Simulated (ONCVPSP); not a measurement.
# Md, ONCV: a sweep of the radius of the f waves, part 3 of 3

One potential is built and tested. Then the radius of the f waves is changed, to learn what it costs or gains.

ONCVPSP 4.0.1; first potential revPBE, scalar-relativistic. Step numbers count through all parts.

### 7 Changed: radius of the f waves (bohr) = 1.32

Contents of Md.dat:

```
# ATOM AND REFERENCE CONFIGURATION
# atsym  z   nc   nv     iexc    psfile
  Md 101.00   13    5  -102130      upf
#
#   n    l    f
    1    0    2.00
    2    0    2.00
    2    1    6.00
    3    0    2.00
    3    1    6.00
    3    2   10.00
    4    0    2.00
    4    1    6.00
    4    2   10.00
    4    3   14.00
    5    0    2.00
    5    1    6.00
    5    2   10.00
    5    3   13.00
    6    0    2.00
    6    1    6.00
    7    0    1.00
    7    1    1.00
#
# PSEUDOPOTENTIAL AND OPTIMIZATION
# lmax
    3
#
#   l,   rc,      ep,       ncon, nbas, qcut
    0    2.15    0.00    4    7    4.60
    1    2.25    0.00    5    9    6.90
    2    2.40    0.08    4    7    4.60
    3    1.32    0.00    5    9   15.80
#
# LOCAL POTENTIAL
# lloc, lpopt,  rc(5),   dvloc0
    3    5    1.32    0.00
#
# VANDERBILT-KLEINMAN-BYLANDER PROJECTORs
# l, nproj, debl
    0    2    1.70
    1    3    3.50
    2    2    0.40
    3    0    0.30
#
# MODEL CORE CHARGE
# icmod, fcfact, rcfact
    3    1.75    1.00
#
# LOG DERIVATIVE ANALYSIS
# epsh1, epsh2, depsh
   -4.00    5.00    0.02
#
# OUTPUT GRID
# rlmax, drl
    6.00    0.01
#
# TEST CONFIGURATIONS
# ncnf
    4
# nvcnf
#   n    l    f
    5
    5    3   13.00
    6    0    2.00
    6    1    6.00
    7    0    2.00
    7    1    0.00
#
    5
    5    3   13.00
    6    0    2.00
    6    1    6.00
    7    0    1.00
    7    1    0.00
#
    5
    5    3   13.00
    6    0    2.00
    6    1    6.00
    7    0    0.00
    7    1    0.00
#
    6
    5    3   13.00
    6    0    2.00
    6    1    6.00
    7    0    1.50
    7    1    0.00
    6    2    0.50
#
```

The run is started by

```
oncvpsp.x < Md.dat > Md.out
```

Output in Md.out (without the consistency checks and plot data):

```text
ONCVPSP  (Optimized Norm-Conservinng Vanderbilt PSeudopotential)
scalar-relativistic version 4.0.1

[... all-electron levels as in step 2 ...]

Begin loop to  construct optimized pseudo wave functions
and semi-local pseudopoentials for all angular momenta

Calculating optimized projector #   1

 for l=   0

    Fraction of norm inside rc  0.977456
    Optimizing pswf for qcut=   4.59 a_B^-1,  ecut=  10.54 Ha
    Residual kinetic energy error=  1.39D-04 Ha

    Energy error per electron        Cutoff
         Ha          eV             Ha
         0.01000     0.27211        3.59
         0.00100     0.02721        8.10
         0.00010     0.00272       12.49
         0.00001     0.00027       27.23

Calculating optimized projector #   2

 for l=   0

    Fraction of norm inside rc  0.086709
    Optimizing pswf for qcut=   4.59 a_B^-1,  ecut=  10.54 Ha
    Residual kinetic energy error=  2.60D-04 Ha

    Energy error per electron        Cutoff
         Ha          eV             Ha
         0.01000     0.27211        2.99
         0.00100     0.02721        8.44
         0.00010     0.00272       16.27
         0.00001     0.00027       33.86

   Wellstate for l =  1  n =  9
     eigenvalue =   3.4405
     asymptotic potential =   3.9405
     half-point radius =  3.9358

Calculating optimized projector #   1

 for l=   1

    Fraction of norm inside rc  0.887820
    Optimizing pswf for qcut=   6.89 a_B^-1,  ecut=  23.76 Ha
    Residual kinetic energy error=  1.08D-06 Ha

    Energy error per electron        Cutoff
         Ha          eV             Ha
         0.01000     0.27211       10.72
         0.00100     0.02721       15.64
         0.00010     0.00272       18.85
         0.00001     0.00027       21.51

Calculating optimized projector #   2

 for l=   1

    Fraction of norm inside rc  0.021697
    Optimizing pswf for qcut=   6.89 a_B^-1,  ecut=  23.76 Ha
    Residual kinetic energy error=  1.14D-07 Ha

    Energy error per electron        Cutoff
         Ha          eV             Ha
         0.01000     0.27211        3.11
         0.00100     0.02721        9.88
         0.00010     0.00272       15.51
         0.00001     0.00027       18.94

Calculating optimized projector #   3

 for l=   1

    Fraction of norm inside rc  0.144227
    Optimizing pswf for qcut=   6.89 a_B^-1,  ecut=  23.76 Ha
    Residual kinetic energy error=  3.01D-05 Ha

    Energy error per electron        Cutoff
         Ha          eV             Ha
         0.01000     0.27211       13.83
         0.00100     0.02721       18.98
         0.00010     0.00272       22.33
         0.00001     0.00027       30.39

WARNING wellstate: moderately localized bound state found for n= 6 l=  2
WARNING scattering state with energy  0.05000000
WARNING will be used for the first projector

   Wellstate for l =  2  n =  7
     eigenvalue =   0.0500
     asymptotic potential =   0.5500
     half-point radius = 22.1630

   Wellstate for l =  2  n =  7
     eigenvalue =   0.4500
     asymptotic potential =   0.9500
     half-point radius =  5.7566

Calculating optimized projector #   1

 for l=   2

    Fraction of norm inside rc  0.079007
    Optimizing pswf for qcut=   4.59 a_B^-1,  ecut=  10.55 Ha
    Residual kinetic energy error=  4.18D-07 Ha

    Energy error per electron        Cutoff
         Ha          eV             Ha
         0.01000     0.27211        3.30
         0.00100     0.02721        5.43
         0.00010     0.00272        7.22
         0.00001     0.00027        8.69

Calculating optimized projector #   2

 for l=   2

    Fraction of norm inside rc  0.217674
    Optimizing pswf for qcut=   4.59 a_B^-1,  ecut=  10.55 Ha
    Residual kinetic energy error=  3.60D-06 Ha

    Energy error per electron        Cutoff
         Ha          eV             Ha
         0.01000     0.27211        4.94
         0.00100     0.02721        6.77
         0.00010     0.00272        8.34
         0.00001     0.00027        9.68

Calculating optimized projector #   1

 for l=   3

    Fraction of norm inside rc  0.752978
    Optimizing pswf for qcut=  15.79 a_B^-1,  ecut= 124.65 Ha
    Residual kinetic energy error=  6.52D-08 Ha

    Energy error per electron        Cutoff
         Ha          eV             Ha
         0.01000     0.27211       67.02
         0.00100     0.02721       80.54
         0.00010     0.00272       91.64
         0.00001     0.00027      101.43

Construct Vanderbilt / Kleinmman-Bylander projectors

B matrix Hermiticity error, ll=   0
   1   2    2.6501E-04

  Orthonormal projector coefficients  2.1945E+01  1.7836E+00

B matrix Hermiticity error, ll=   1
   1   2    5.0633E-05
   1   3    5.0388E-04
   2   3   -9.7933E-05

  Orthonormal projector coefficients  2.0909E+01  2.8374E+00  2.9141E-01

B matrix Hermiticity error, ll=   2
   1   2   -1.1697E-05

  Orthonormal projector coefficients  8.6841E+00  3.9486E-01

Model core correction analysis
  based on d2Exc/dn_idn_j

d2excae - all-electron derivatives

   -1.543729D-02   -1.434450D-02   -1.030423D-02   -1.817112D-03
   -4.137968D-04
   -1.434437D-02   -2.164327D-02   -1.667370D-02   -1.191512D-03
   -4.851595D-04
   -1.030406D-02   -1.667363D-02   -2.001139D-02   -3.882230D-03
   -5.282756D-04
   -1.816787D-03   -1.190986D-03   -3.880555D-03   -3.016307D-02
   -1.740242D-02
   -4.134910D-04   -4.851179D-04   -5.275476D-04   -1.737316D-02
   -2.870130D-02

d2excps - pseudofunction derivatives with no core correction

   -2.571483D-02   -2.202211D-02   -1.314303D-02   -2.295407D-03
   -5.435414D-04
   -2.202149D-02   -2.648239D-02   -1.556897D-02   -1.794685D-03
   -4.572000D-04
   -1.314291D-02   -1.556882D-02   -2.016813D-02   -3.873831D-03
   -5.402513D-04
   -2.295091D-03   -1.793312D-03   -3.872149D-03   -3.022852D-02
   -1.740324D-02
   -5.432386D-04   -4.571524D-04   -5.395240D-04   -1.737398D-02
   -2.870216D-02

rms 2nd derivative error    3.266415E-03

rmatch, rhocmatch    0.8709   24.1017

Teter function model core charge with specified parameters

d2excps - pseudofunction derivatives with core correction

   -2.401615D-02   -2.064834D-02   -1.299729D-02   -2.183219D-03
   -5.354808D-04
   -2.064837D-02   -2.096807D-02   -1.548298D-02   -1.320256D-03
   -4.503596D-04
   -1.299715D-02   -1.548283D-02   -2.019738D-02   -3.863988D-03
   -5.411527D-04
   -2.182900D-03   -1.319727D-03   -3.862307D-03   -3.018790D-02
   -1.740256D-02
   -5.351776D-04   -4.503147D-04   -5.404254D-04   -1.737330D-02
   -2.870218D-02

rms 2nd derivative error    2.617192E-03

Pseudoatom total energy -182.918820

Diagnostic tests using Vanderbilt-Kleinman-Bylander pseudopotentials
  1 or more projectors used as specified by nproj input data

   l    rcore       rmatch      e in        delta e   norm test  slope test

   0   2.1620452   2.2276896  -2.3535834   0.0000020   1.0002246   1.0002101
   0   2.1620452   2.2276896  -0.1909267   0.0000013   1.0000261   1.0000207

   1   2.2545021   2.3229536  -1.0021662   0.0000031   1.0001326   1.0001393
   1   2.2545021   2.3229536  -0.0595422   0.0000009   1.0000359   1.0000255
   1   2.2545021   2.3229536   3.4404578   0.0000443   1.0003382   1.0003382

   2   2.4078444   2.4809518   0.0500000  -0.0000016   1.0000703   1.0000703
   2   2.4078444   2.4809518   0.4500000  -0.0000532   1.0013745   1.0013745

   3   1.3238243   1.3640185  -0.2711583   0.0000042   1.0000032   0.9999963

 Testing for bound ghosts
   n   l    E NL Schr. Eq   E Basis Diag.   E Cutoff

       0                      -10.718122     40.94  WARNING - GHOST(-)
   1   0       -2.353581       -2.353200     40.94
   2   0       -0.190925       -0.169067     40.94

       1                       -1.035383     98.64  WARNING - GHOST(-)
   2   1       -1.002163       -1.002155     98.64
   3   1       -0.059541        0.020621     98.64

   3   2       -0.057995       -0.045024     44.45

 Testing for highly-localized positive-energy ghosts
       l    <radius>/rc     E Basis Diag.   E Cutoff

       2        0.232650        0.483899     44.45  WARNING - GHOST(+)

Test configuration 0

   n   l     f        eae           eps        diff
   1   0  2.0000-5391.04613671
   2   0  2.0000-1046.00177167
   2   1  6.0000 -834.05943681
   3   0  2.0000 -271.65806920
   3   1  6.0000 -214.14198807
   3   2 10.0000 -171.89046426
   4   0  2.0000  -72.80490882
   4   1  6.0000  -54.12776304
   4   2 10.0000  -38.02414052
   4   3 14.0000  -21.84305409
   5   0  2.0000  -16.80264953
   5   1  6.0000  -10.80886766
   5   2 10.0000   -5.27264049
   5   3 13.0000   -0.27115831   -0.27115408    4.23D-06
   6   0  2.0000   -2.35358338   -2.35358143    1.95D-06
   6   1  6.0000   -1.00216618   -1.00216309    3.08D-06
   7   0  1.0000   -0.19092674   -0.19092543    1.31D-06
   7   1  1.0000   -0.05954219   -0.05954131    8.87D-07

    Total energies and differences
      AE_ref= -3.56545782D+04  AE_tst= -3.56545782D+04  dif=  0.00D+00
      PS_ref= -1.82918820D+02  PS_tst= -1.82918820D+02  dif=  2.84D-14
      PSP excitation error= -2.84D-14

Test configuration 1

psatom: WARNING lschvkbb convergence error n,l,iter=   2   1  28
ea(ii),et,emin,emax -9.677155E-01 -1.028216E+00 -1.028216E+00 -1.028216E+00
run_config: WARNING for fully non-local PS atom, stg. 1
 WARNING no output for configuration 2

Test configuration 2

psatom: WARNING lschvkbb convergence error n,l,iter=   2   1  53
ea(ii),et,emin,emax -1.178467E+00 -1.246442E+00 -1.246442E+00 -1.246442E+00
run_config: WARNING for fully non-local PS atom, stg. 1
 WARNING no output for configuration 3

Test configuration 3

   n   l     f        eae           eps        diff
   1   0  2.0000-5391.52092044
   2   0  2.0000-1046.47482474
   2   1  6.0000 -834.53250299
   3   0  2.0000 -272.12964163
   3   1  6.0000 -214.61354437
   3   2 10.0000 -172.36205059
   4   0  2.0000  -73.27661391
   4   1  6.0000  -54.59949127
   4   2 10.0000  -38.49584829
   4   3 14.0000  -22.31461676
   5   0  2.0000  -17.27442182
   5   1  6.0000  -11.28095937
   5   2 10.0000   -5.74524732
   5   3 13.0000   -0.74403787   -0.74439753   -3.60D-04
   6   0  2.0000   -2.82884075   -2.82854087    3.00D-04
   6   1  6.0000   -1.47467879   -1.47409603    5.83D-04

    Total energies and differences
      AE_ref= -3.56545782D+04  AE_tst= -3.56539927D+04  dif=  5.86D-01
      PS_ref= -1.82918820D+02  PS_tst= -1.82332866D+02  dif=  5.86D-01
      PSP excitation error= -3.97D-04

Test configuration 4

psatom: WARNING lschvkbb convergence error n,l,iter=   4   3  36
ea(ii),et,emin,emax -2.971689E-01 -2.674520E-01 -2.674520E-01 -2.674520E-01
run_config: WARNING for fully non-local PS atom, stg. 1
 WARNING no output for configuration 5
```

It took 5.6 s on 1 thread, shared host.

The projector energies used in the d channel were 0.050, 0.450 Ha; the program set a typed value aside.

3 tests gave no usable energy difference (5f13 6s2 6p6 7s2 7p0; 5f13 6s2 6p6 7s1 7p0; 5f13 6s2 6p6 6d0.5 7s1.5 7p0).

Energies count from the reference configuration 5f13 6s2 6p6 7s1 7p1; the error is all-electron less pseudo.

| valence configuration | charge | ΔE all-electron (eV) | error AE − PS (meV) |
| --- | --- | --- | --- |
| 5f13 6s2 6p6 7s0 7p0 | +2 | 15.934 | -11 |

Against the first potential, the loose cutoff goes from 96 Ha to 81 Ha, the largest error in the tests that it solved is -11 meV (5f13 6s2 6p6 7s0 7p0) and a bound ghost remains (s, p).

### 8 Results

What follows sums up all 3 parts.

Cutoffs, loose and tight: the cutoffs (Ha) at which the residual kinetic energy of the hardest occupied pseudo-wave falls to 1 and 0.1 mHa per electron; empty and scattering waves don't count. The number of plane waves in a given cell goes as the cutoff to the power 3/2; it is given for the loose cutoff, relative to the first potential. Test errors are all-electron less pseudo. The phase difference is the largest within 0.5 Ha of zero, over the channels with partial waves.

```csv
radius of the f waves (bohr),outcome,"cutoff, loose","cutoff, tight","plane waves, relative",bound ghosts,largest test error (meV),phase difference near zero (rad),"swept channel's first wave, loose cutoff"
1.04 (first),generated,96 Ha,110 Ha,1.00,"s, p, d",-10,0.002,96 Ha
1.24,generated,85 Ha,97 Ha,0.83,"s, p",-10,0.002,85 Ha
1.32,generated,81 Ha,92 Ha,0.77,"s, p",-11 (3 tests unsolved),0.002,81 Ha
```

What this shows: The loose cutoff is 96 Ha at 1.04, 85 Ha at 1.24 and 81 Ha at 1.32. The largest test error is 10 meV at 1.04 and 10 meV at 1.24. Runs with unsolved tests are left out of that trend. Every potential shown has a bound ghost; this setting does not remove it.

The first potential by itself. A bound ghost (s, p, d) makes it unfit for use: electrons can fall into a state that the atom doesn't have. By total energies transferability is good: the largest error is 10 meV on 15.9 eV, for 5f13 6s2 6p6 7s0 7p0. Atomic tests can pass in spite of a ghost, since they solve only for the levels asked. It counts as very hard, with 96 Ha needed at the looser tolerance. At the looser tolerance the 5f wave is the slowest; 6p needs 16 Ha.
